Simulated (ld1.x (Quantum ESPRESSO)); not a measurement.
# Pseudopotential generation for dysprosium: PAW, PBE

Task: generate the file, and judge it by its errors in other configurations, its logarithmic derivatives, its ghosts and its cutoff.

Program: ld1.x (Quantum ESPRESSO) 7.5. Reference atom: PBE, scalar-relativistic, spherical and spin-unpolarised. All values are calculated.

15 further runs of the same task are left out: 9 that didn't finish, 6 set aside as unsound or not needed.

## (1) Starting point

The settings as typed:

```
element                 : dysprosium (Dy, Z = 66)
type                    : PAW
frozen core             : [Kr] 4d10
valence charge          : 20
reference configuration : 4f10 5s2 5p6 5d0 6s2 6p0
partial waves           : 5s (bound): rcut 1.80, rcutus 2.15 bohr; 6s (bound): rcut 1.80, rcutus 2.15 bohr; 5p (bound): rcut 2.65, rcutus 2.85 bohr; 6p (bound, empty): rcut 2.65, rcutus 2.85 bohr; 5d (bound, empty): rcut 2.35, rcutus 2.50 bohr; 5d channel at 1.3 Ry: rcut 2.35, rcutus 2.50 bohr; 4f (bound): rcut 0.65, rcutus 0.70 bohr; 4f channel at 0.35 Ry: rcut 0.65, rcutus 0.70 bohr
local potential         : all-electron potential smoothed inside 0.75 bohr (lloc = -2)
core correction         : Bessel-smoothed model core inside 0.50 bohr
augmentation charge     : BESSEL, radius 0.50 bohr
```

An earlier all-electron run gives the scale for the radii.

All-electron outer shells of the reference configuration (PBE, scalar-relativistic, ld1.x):

```json
{"shell": "4p", "level (eV)": "-291.60", "outermost node (bohr)": "0.28", "outermost maximum (bohr)": "0.51"}
{"shell": "4d", "level (eV)": "-153.01", "outermost node (bohr)": "0.26", "outermost maximum (bohr)": "0.53"}
{"shell": "5s", "level (eV)": "-48.92", "outermost node (bohr)": "0.63", "outermost maximum (bohr)": "1.16"}
{"shell": "5p", "level (eV)": "-25.35", "outermost node (bohr)": "0.67", "outermost maximum (bohr)": "1.33"}
{"shell": "6s", "level (eV)": "-3.75", "outermost node (bohr)": "1.57", "outermost maximum (bohr)": "3.48"}
{"shell": "4f", "level (eV)": "-3.11", "outermost node (bohr)": "–", "outermost maximum (bohr)": "0.54"}
{"shell": "5d", "level (eV)": "-1.17", "outermost node (bohr)": "0.76", "outermost maximum (bohr)": "2.11"}
{"shell": "6p", "level (eV)": "-1.16", "outermost node (bohr)": "1.93", "outermost maximum (bohr)": "4.82"}
```

## (2) The generation run

Dy.in reads:

```
 &input
   title='Dy', zed=66., rel=1, dft='PBE', iswitch=3,
   config='[Xe] 4f10 5d0 6s2 6p0',
   nld=4, rlderiv=3.10, eminld=-6.0, emaxld=5.0, deld=0.02
 /
 &inputp
   pseudotype=3, lpaw=.true., tm=.true., lloc=-2, rcloc=0.75,
   nlcc=.true., new_core_ps=.true., rcore=0.50,
   which_augfun='BESSEL', rmatch_augfun=0.50,
   file_pseudopw='Dy.UPF', file_wfcaegen='ae.wfc', file_wfcncgen='nc.wfc', file_beta='beta', file_chi='chi', file_wfcusgen='us.wfc'
 /
8
5S  1  0   2.00   0.00  1.80  2.15  0.0
6S  2  0   2.00   0.00  1.80  2.15  0.0
5P  2  1   6.00   0.00  2.65  2.85  0.0
6P  3  1   0.00   0.00  2.65  2.85  0.0
5D  3  2   0.00   0.00  2.35  2.50  0.0
5D  3  2   0.00   1.30  2.35  2.50  0.0
4F  4  3  10.00   0.00  0.65  0.70  0.0
4F  4  3   0.00   0.35  0.65  0.70  0.0
 &test
   configts(1)='4f10 5s2 5p6 5d0 6s2 6p0'
 /
```

Run with:

```bash
$ ld1.x < Dy.in > Dy.out
```

What the program wrote to Dy.out (without the banner and most projector matrices):

```text
     Program LD1 v.7.5
     --------------------------- All-electron run ----------------------------

     Dy
     scalar relativistic calculation

     atomic number is 66.00
     dft =PBE   lsd =0 sic =0 latt =0  beta=0.20 tr2=1.0E-14
     Exchange-correlation= PBE
                           (   1   4   3   4   0   0   0)
     mesh =1265 r(mesh) = 100.51885 a.u. xmin = -7.00 dx = 0.01250
     1 Ry =  13.60569312 eV, c = 137.03599908

     n l     nl                  e(Ry)          e(Ha)          e(eV)
     1 0     1S 1( 2.00)     -3944.1473     -1972.0737    -53662.8578
     2 0     2S 1( 2.00)      -656.7874      -328.3937     -8936.0482
     2 1     2P 1( 6.00)      -582.7096      -291.3548     -7928.1676
     3 0     3S 1( 2.00)      -146.1942       -73.0971     -1989.0740
     3 1     3P 1( 6.00)      -123.4577       -61.7288     -1679.7271
     4 0     4S 1( 2.00)       -28.9153       -14.4576      -393.4120
     4 1     4P 1( 6.00)       -21.4321       -10.7160      -291.5981
     3 2     3D 1(10.00)       -94.2416       -47.1208     -1282.2229
     5 0     5S 1( 2.00)        -3.5954        -1.7977       -48.9178
     5 1     5P 1( 6.00)        -1.8631        -0.9315       -25.3485
     4 2     4D 1(10.00)       -11.2462        -5.6231      -153.0128
     4 3     4F 1(10.00)        -0.2284        -0.1142        -3.1081
     5 2     5D 1( 0.00)        -0.0860        -0.0430        -1.1706
     6 0     6S 1( 2.00)        -0.2753        -0.1377        -3.7460
     6 1     6P 1( 0.00)        -0.0852        -0.0426        -1.1592

     final scf error:  4.5E-15 reached in  29 iterations

     Etot =  -24314.518395 Ry,  -12157.259197 Ha, -330815.875713 eV

     Ekin =   26234.785417 Ry,   13117.392708 Ha,  356942.439526 eV
     Encl =  -59505.737388 Ry,  -29752.868694 Ha, -809616.801953 eV
     Eh   =    9482.429443 Ry,    4741.214722 Ha,  129015.025066 eV
     Exc  =    -525.995867 Ry,    -262.997934 Ha,   -7156.538353 eV

     normalization and overlap integrals

     s(1S/1S) =  1.000000  <r> =   0.0211  <r2> =    0.0006  r(max) =   0.0134
     s(2S/2S) =  1.000000  <r> =   0.0898  <r2> =    0.0095  r(max) =   0.0760
     s(2P/2P) =  1.000000  <r> =   0.0795  <r2> =    0.0077  r(max) =   0.0614
     s(3S/3S) =  1.000000  <r> =   0.2345  <r2> =    0.0628  r(max) =   0.2145
     s(3P/3P) =  1.000000  <r> =   0.2334  <r2> =    0.0631  r(max) =   0.2118
     s(4S/4S) =  1.000000  <r> =   0.5299  <r2> =    0.3169  r(max) =   0.4955
     s(4P/4P) =  1.000000  <r> =   0.5616  <r2> =    0.3588  r(max) =   0.5145
     s(3D/3D) =  1.000000  <r> =   0.2121  <r2> =    0.0528  r(max) =   0.1734
     s(5S/5S) =  1.000000  <r> =   1.3013  <r2> =    1.9082  r(max) =   1.1593
     s(5P/5P) =  1.000000  <r> =   1.5468  <r2> =    2.7304  r(max) =   1.3302
     s(4D/4D) =  1.000000  <r> =   0.6098  <r2> =    0.4317  r(max) =   0.5341
     s(4F/4F) =  1.000000  <r> =   0.8818  <r2> =    1.0934  r(max) =   0.5408
     s(5D/5D) =  1.000000  <r> =   3.5232  <r2> =   16.1394  r(max) =   2.1124
     s(6S/6S) =  1.000000  <r> =   4.1141  <r2> =   19.3101  r(max) =   3.4828
     s(6P/6P) =  1.000000  <r> =   5.9474  <r2> =   40.9488  r(max) =   4.8203

     ------------------------ End of All-electron run ------------------------

     --------------------- Generating PAW atomic setup --------------------

      Generating local potential from pseudized AE potential:
      Matching radius rcloc =   0.7500
      Enforcing V''(0)=0 (lloc=-2)

      Local pseudo, rcloc= 0.749 Estimated cut-off energy=    55.93 Ry

      Computing core charge for nlcc:

       r > 0.50 : true rho core
      Core charge pseudized with two Bessel functions
      Integrated core pseudo-charge :  21.09
      Wfc-us  5S rcutus= 2.139  Estimated cut-off energy=    12.10 Ry
      Wfc-us  6S rcutus= 2.139  Estimated cut-off energy=    24.41 Ry
      Wfc-us  5P rcutus= 2.816  Estimated cut-off energy=    10.98 Ry
      Wfc-us  6P rcutus= 2.816  Estimated cut-off energy=    20.61 Ry
      Wfc-us  5D rcutus= 2.485  Estimated cut-off energy=    18.12 Ry
      Wfc-us  5D rcutus= 2.485  Estimated cut-off energy=    25.86 Ry
      Wfc-us  4F rcutus= 0.694  Estimated cut-off energy=   320.03 Ry
      Wfc-us  4F rcutus= 0.694  Estimated cut-off energy=   321.80 Ry

     Required augmentation: BESSEL   radius:    0.500000
     Suggested rho cutoff for augmentation: 614.09 Ry

     Estimated PAW energy = -777.124662 Ryd

     The PAW screened D coefficients
    18.77383     9.84659     0.00000     0.00000     0.00000     0.00000
     0.00000     0.00000
     9.84659     4.99318     0.00000     0.00000     0.00000     0.00000
     0.00000     0.00000
     0.00000     0.00000     0.23725     1.68536     0.00000     0.00000
     0.00000     0.00000
     0.00000     0.00000     1.68536     1.63072     0.00000     0.00000
     0.00000     0.00000
     0.00000     0.00000     0.00000     0.00000     0.18625     0.26945
     0.00000     0.00000
     0.00000     0.00000     0.00000     0.00000     0.26945     0.38163
     0.00000     0.00000
     0.00000     0.00000     0.00000     0.00000     0.00000     0.00000
    -7.11770    -5.26462
     0.00000     0.00000     0.00000     0.00000     0.00000     0.00000
    -5.26462    -3.89351

     The PAW descreened D coefficients (US)
   -14.81484   -11.53678     0.00000     0.00000     0.00000     0.00000
     0.00000     0.00000
   -11.53678    -6.29195     0.00000     0.00000     0.00000     0.00000
     0.00000     0.00000
     0.00000     0.00000    29.86248   -10.69002     0.00000     0.00000
     0.00000     0.00000
     0.00000     0.00000   -10.69002   -13.00251     0.00000     0.00000
     0.00000     0.00000
     0.00000     0.00000     0.00000     0.00000     1.28405     1.52184
     0.00000     0.00000
     0.00000     0.00000     0.00000     0.00000     1.52184     1.73273
     0.00000     0.00000
     0.00000     0.00000     0.00000     0.00000     0.00000     0.00000
     1.40245     1.06532
     0.00000     0.00000     0.00000     0.00000     0.00000     0.00000
     1.06532     0.82378

     ------------------- End of pseudopotential generation -------------------

     [... the all-electron block is printed once more ...]


     Computing logarithmic derivative in   3.09292
     Computing logarithmic derivative in   3.09292
     Computing the partial wave expansion
     R is outside the sphere for l=    0 j= 0.00
     R is outside the sphere for l=    0 j= 0.00
     R is outside the sphere for l=    1 j= 0.00
     R is outside the sphere for l=    1 j= 0.00
     R is outside the sphere for l=    2 j= 0.00
     R is outside the sphere for l=    2 j= 0.00
     R is outside the sphere for l=    3 j= 0.00
     R is outside the sphere for l=    3 j= 0.00

     ---------------------- Testing the pseudopotential ----------------------

     Dy
     scalar relativistic calculation

     atomic number is 66.00   valence charge is 20.00
     dft = SLA  PW   PBX  PBC   lsd =0 sic =0 latt =0  beta=0.20 tr2=1.0E-14
     mesh =1265 r(mesh) = 100.51885 xmin = -7.00 dx = 0.01250

     n l     nl             e AE (Ry)        e PS (Ry)    De AE-PS (Ry)
     4 3     4F   1(10.00)       -0.22844       -0.22850        0.00006
     1 0     5S   1( 2.00)       -3.59539       -3.59572        0.00033
     2 1     5P   1( 6.00)       -1.86308       -1.86338        0.00030
     3 2     5D   1( 0.00)       -0.08603       -0.08615        0.00012
     2 0     6S   1( 2.00)       -0.27532       -0.27540        0.00007
     3 1     6P   1( 0.00)       -0.08520       -0.08525        0.00004

     eps = 1.2E-15  iter = 20

     Etot =  -24314.518395 Ry,  -12157.259197 Ha, -330815.875713 eV
     Etotps =  -777.121090 Ry,    -388.560545 Ha,  -10573.271073 eV

     Ekin =     561.977832 Ry,     280.988916 Ha,    7646.097923 eV
     Encl =   -1096.577866 Ry,    -548.288933 Ha,  -14919.701933 eV
     Ehrt =     283.474142 Ry,     141.737071 Ha,    3856.862187 eV
     Ecxc =    -525.995198 Ry,    -262.997599 Ha,   -7156.529249 eV
     (Ecc =     -70.052639 Ry,     -35.026319 Ha,    -953.114706 eV)

     ---------------------- End of pseudopotential test ----------------------
```

Wall time 2.7 s (1 thread of Neoverse-V1, shared host). This counts the later configuration tests of the new file too.

Partial waves on a coarse radial grid (AE all-electron, PS pseudo):

```tsv
r (bohr)	4f AE	4f PS	6p AE	6p PS
0.143	0.2134	0.0347	0.0586	0.0207
0.285	0.7290	0.3576	-0.0185	0.0787
0.428	1.0288	0.8852	-0.0983	0.1653
0.570	1.0808	1.0812	-0.0563	0.2653
0.713	1.0077	1.0077	0.0314	0.3638
0.855	0.8941	0.8941	0.1080	0.4442
0.998	0.7760	0.7760	0.1559	0.4953
1.140	0.6688	0.6688	0.1739	0.5092
1.283	0.5745	0.5745	0.1680	0.4850
1.425	0.4943	0.4943	0.1447	0.4272
1.568	0.4256	0.4256	0.1099	0.3438
1.710	0.3679	0.3679	0.0685	0.2470
1.853	0.3187	0.3187	0.0235	0.1466
1.995	0.2774	0.2774	-0.0222	0.0533
2.138	0.2421	0.2421	-0.0676	-0.0282
2.280	0.2123	0.2123	-0.1110	-0.0944
2.423	0.1868	0.1868	-0.1523	-0.1475
2.565	0.1651	0.1651	-0.1907	-0.1899
2.708	0.1463	0.1463	-0.2264	-0.2264
2.850	0.1303	0.1303	-0.2590	-0.2590
2.992	0.1164	0.1164	-0.2887	-0.2887
3.135	0.1043	0.1043	-0.3157	-0.3157
3.278	0.0937	0.0937	-0.3400	-0.3400
3.420	0.0845	0.0845	-0.3614	-0.3614
3.563	0.0764	0.0764	-0.3804	-0.3804
3.705	0.0692	0.0692	-0.3967	-0.3967
```

## (3) Configuration tests

Dy.test.in reads:

```
 &input
   title='Dy', zed=66., rel=1, dft='PBE', iswitch=2,
   config='[Xe] 4f10 5d0 6s2 6p0'
 /
 &test
   file_pseudo='Dy.UPF', nconf=8,
   configts(1)='4f10 5s2 5p6 5d0 6s2 6p0',
   configts(2)='4f10 5s2 5p6 5d0 6s1 6p0',
   configts(3)='4f10 5s2 5p6 5d0 6s0 6p0',
   configts(4)='4f9 5s2 5p6 5d0 6s0 6p0',
   configts(5)='4f10 5s2 5p6 5d0 6s0 6p1',
   configts(6)='4f10 5s2 5p6 5d0 6s0 6p2',
   configts(7)='4f9 5s2 5p6 5d1 6s2 6p0',
   configts(8)='4f9 5s2 5p6 5d0 6s2 6p0'
 /
```

Run with:

```bash
$ ld1.x < Dy.test.in > Dy.test.out
```

Dy.test.out, the pseudopotential blocks, each with the warnings that came before it:

```text
     ---------------------- Testing the pseudopotential ----------------------

     Dy
     scalar relativistic calculation

     atomic number is 66.00   valence charge is 20.00
     dft =SLA  PW   PBX  PBC   lsd =0 sic =0 latt =0  beta=0.20 tr2=1.0E-14
     mesh =1265 r(mesh) = 100.51885 xmin = -7.00 dx = 0.01250

     n l     nl             e AE (Ry)        e PS (Ry)    De AE-PS (Ry)
     4 3     4F   1(10.00)       -0.22844       -0.22850        0.00006
     1 0     5S   1( 2.00)       -3.59539       -3.59572        0.00033
     2 1     5P   1( 6.00)       -1.86308       -1.86338        0.00030
     3 2     5D   1( 0.00)       -0.08603       -0.08615        0.00012
     2 0     6S   1( 2.00)       -0.27532       -0.27540        0.00007
     3 1     6P   1( 0.00)       -0.08520       -0.08525        0.00004

     eps = 2.5E-15  iter = 19

     Etot =  -24314.518395 Ry,  -12157.259197 Ha, -330815.875713 eV
     Etotps =  -777.121090 Ry,    -388.560545 Ha,  -10573.271067 eV

     Ekin =     561.977832 Ry,     280.988916 Ha,    7646.097920 eV
     Encl =   -1096.577865 Ry,    -548.288933 Ha,  -14919.701923 eV
     Ehrt =     283.474142 Ry,     141.737071 Ha,    3856.862185 eV
     Ecxc =    -525.995198 Ry,    -262.997599 Ha,   -7156.529249 eV
     (Ecc =     -70.052639 Ry,     -35.026319 Ha,    -953.114706 eV)

     ---------------------- End of pseudopotential test ----------------------

     ---------------------- Testing the pseudopotential ----------------------

     Dy
     scalar relativistic calculation

     atomic number is 66.00   valence charge is 20.00
     dft =SLA  PW   PBX  PBC   lsd =0 sic =0 latt =0  beta=0.20 tr2=1.0E-14
     mesh =1265 r(mesh) = 100.51885 xmin = -7.00 dx = 0.01250

     n l     nl             e AE (Ry)        e PS (Ry)    De AE-PS (Ry)
     4 3     4F   1(10.00)       -0.70108       -0.69749       -0.00359
     1 0     5S   1( 2.00)       -4.07295       -4.07596        0.00302
     2 1     5P   1( 6.00)       -2.33947       -2.34034        0.00087
     3 2     5D   1( 0.00)       -0.50446       -0.50423       -0.00023
     2 0     6S   1( 1.00)       -0.65008       -0.65123        0.00115
     3 1     6P   1( 0.00)       -0.39881       -0.39603       -0.00278

     eps = 4.0E-15  iter = 24

     Etot =  -24314.060091 Ry,  -12157.030046 Ha, -330809.640177 eV
     Etotps =  -776.662110 Ry,    -388.331055 Ha,  -10567.026335 eV
     dEtot_ae =       0.458303 Ry
     dEtot_ps =       0.458979 Ry,   Delta E=      -0.000676 Ry

     Ekin =     562.426980 Ry,     281.213490 Ha,    7652.208896 eV
     Encl =   -1087.660859 Ry,    -543.830430 Ha,  -14798.379875 eV
     Ehrt =     274.312550 Ry,     137.156275 Ha,    3732.212373 eV
     Ecxc =    -525.740781 Ry,    -262.870391 Ha,   -7153.067729 eV
     (Ecc =     -70.052639 Ry,     -35.026319 Ha,    -953.114706 eV)

     ---------------------- End of pseudopotential test ----------------------

     ---------------------- Testing the pseudopotential ----------------------

     Dy
     scalar relativistic calculation

     atomic number is 66.00   valence charge is 20.00
     dft =SLA  PW   PBX  PBC   lsd =0 sic =0 latt =0  beta=0.20 tr2=1.0E-14
     mesh =1265 r(mesh) = 100.51885 xmin = -7.00 dx = 0.01250

     n l     nl             e AE (Ry)        e PS (Ry)    De AE-PS (Ry)
     4 3     4F   1(10.00)       -1.25505       -1.24786       -0.00720  !
     1 0     5S   1( 2.00)       -4.63290       -4.64282        0.00992  !
     2 1     5P   1( 6.00)       -2.89505       -2.90033        0.00528  !
     3 2     5D   1( 0.00)       -0.99648       -0.99730        0.00082
     2 0     6S   1( 0.00)       -1.06688       -1.07202        0.00514  !
     3 1     6P   1( 0.00)       -0.74504       -0.71810       -0.02694  !

     eps = 2.5E-15  iter = 33

     Etot =  -24313.202567 Ry,  -12156.601283 Ha, -330797.972961 eV
     Etotps =  -775.801401 Ry,    -387.900701 Ha,  -10555.315789 eV
     dEtot_ae =       1.315828 Ry
     dEtot_ps =       1.319689 Ry,   Delta E=      -0.003861 Ry

     Ekin =     563.164264 Ry,     281.582132 Ha,    7662.240150 eV
     Encl =   -1077.493925 Ry,    -538.746962 Ha,  -14660.051679 eV
     Ehrt =     264.021722 Ry,     132.010861 Ha,    3592.198528 eV
     Ecxc =    -525.493462 Ry,    -262.746731 Ha,   -7149.702787 eV
     (Ecc =     -70.052639 Ry,     -35.026319 Ha,    -953.114706 eV)

     ---------------------- End of pseudopotential test ----------------------

     BEWARE! Errors in PS-KS equations
     Warning: n=1, l=0 expected 0 nodes, found 1
     Warning: n=2, l=0 expected 1 nodes, found 5
     Warning: n=2, l=1 expected 0 nodes, found 2
     ---------------------- Testing the pseudopotential ----------------------

     Dy
     scalar relativistic calculation

     atomic number is 66.00   valence charge is 20.00
     dft =SLA  PW   PBX  PBC   lsd =0 sic =0 latt =0  beta=0.20 tr2=1.0E-14
     mesh =1265 r(mesh) = 100.51885 xmin = -7.00 dx = 0.01250

     n l     nl             e AE (Ry)        e PS (Ry)    De AE-PS (Ry)
     4 3     4F   1( 9.00)       -2.54933       -2.86842        0.31909  !
     1 0     5S   1( 2.00)       -5.75513       -6.48835        0.73322  !
     2 1     5P   1( 6.00)       -3.94152       -3.94152        0.00000
     3 2     5D   1( 0.00)       -1.82714       -1.82714        0.00000
     2 0     6S   1( 0.00)       -1.69822       -1.69822        0.00000
     3 1     6P   1( 0.00)       -1.28231       -1.28231        0.00000

     eps = 9.2E-17  iter = 14

     Etot =  -24311.316641 Ry,  -12155.658320 Ha, -330772.313629 eV
     Etotps =  -539.841598 Ry,    -269.920799 Ha,   -7344.919121 eV
     dEtot_ae =       3.201754 Ry
     dEtot_ps =     237.279491 Ry,   Delta E=    -234.077737 Ry

     Ekin =     -62.441556 Ry,     -31.220778 Ha,    -849.560642 eV
     Encl =       0.000000 Ry,       0.000000 Ha,       0.000000 eV
     Ehrt =       0.000000 Ry,       0.000000 Ha,       0.000000 eV
     Ecxc =    -477.400043 Ry,    -238.700021 Ha,   -6495.358479 eV
     (Ecc =     -70.052639 Ry,     -35.026319 Ha,    -953.114706 eV)

     ---------------------- End of pseudopotential test ----------------------
```

5 tests gave no usable energy difference (4f9 5s2 5p6 5d0 6s0 6p0; 4f10 5s2 5p6 5d0 6s0 6p1; 4f10 5s2 5p6 5d0 6s0 6p2; 4f9 5s2 5p6 5d1 6s2 6p0; others); the test run stopped with "negative rho".

Excitation and ionisation energies from 4f10 5s2 5p6 5d0 6s2 6p0, with the error of the potential.

| valence configuration | charge | ΔE all-electron (eV) | error AE − PS (meV) |
| --- | --- | --- | --- |
| 4f10 5s2 5p6 5d0 6s1 6p0 | +1 | 6.236 | -9.2 |
| 4f10 5s2 5p6 5d0 6s0 6p0 | +2 | 17.903 | -53 |

## (4) Logarithmic derivatives

Taken from the files of the generation run. The phase is arctan(r·u′/u) with u = r·R, unwrapped, with energies in Ry. A pole is an energy at which the radial function vanishes at the test radius. The pseudo phase is shifted by a multiple of π to meet the all-electron one at the reference energy. Levels narrower than the energy grid can be missing from the poles. Left out: s, p, d, where the overlap operator is not positive , so their phases aren't trusted. The last column is the largest difference on the grid between −1 and +1 Ry.

```tsv
channel	radius (bohr)	reference (Ry)	poles AE	poles PS	window around the reference with phases within 0.05 rad (Ry)	largest difference near zero (rad)
f	3.09	-0.23	-0.20, 3.20	-0.20, 3.19	the whole range	0.001
```

Phases (rad) along the scan:

```tsv
E (Ry)	f AE	f PS
-6.00	1.446	1.446
-5.48	1.440	1.440
-4.96	1.434	1.434
-4.44	1.428	1.428
-3.92	1.420	1.420
-3.40	1.411	1.411
-2.88	1.399	1.399
-2.36	1.385	1.385
-1.84	1.367	1.367
-1.32	1.343	1.343
-0.80	1.303	1.303
-0.28	1.007	1.006
0.24	-1.923	-1.923
0.76	-2.112	-2.112
1.28	-2.740	-2.741
1.80	-4.080	-4.081
2.32	-4.502	-4.502
2.84	-4.650	-4.651
3.36	-4.737	-4.737
3.88	-4.811	-4.812
4.40	-4.906	-4.908
4.92	-5.103	-5.110
```

## (5) Plane-wave convergence, by spherical Bessel functions

This step uses the generator's waves and projectors in a separate script. Basis: spherical Bessel functions vanishing at 20 bohr, q² up to the cutoff; potential fixed at the reference.

No cutoffs are read. The overlap operator is not positive in s, p, d (lowest eigenvalue -1.248), so the test is not defined there. The ghost test is not conclusive.

## (6) What came out

```
                                                quantity                                                     value
                                                 cutoffs                                            not determined
                                            bound ghosts                                            not determined
                            largest test error (AE − PS)  -53 meV, for 4f10 5s2 5p6 5d0 6s0 6p0 (5 tests unsolved)
largest phase difference near zero energy, channels read                                                 0.001 rad
         lowest eigenvalue of the overlap (Bessel basis)                                                -1.248 (p)
```

The overlap operator is not positive definite in s, p, d, so a plane-wave run would break down once the basis is large enough. The worst unpolarised test, 4f10 5s2 5p6 5d0 6s0 6p0, is off by 53 meV on 17.9 eV; by total energies transferability rates as fair where solved. The test run broke off, so later configurations gave nothing; the verdict rests on few tests. No cutoffs are read. Ghosts could not be judged. Near zero energy the phases of the channels with partial waves that could be evaluated agree within 0.001 rad. These are tests on the free atom; a crystal test is still owed.
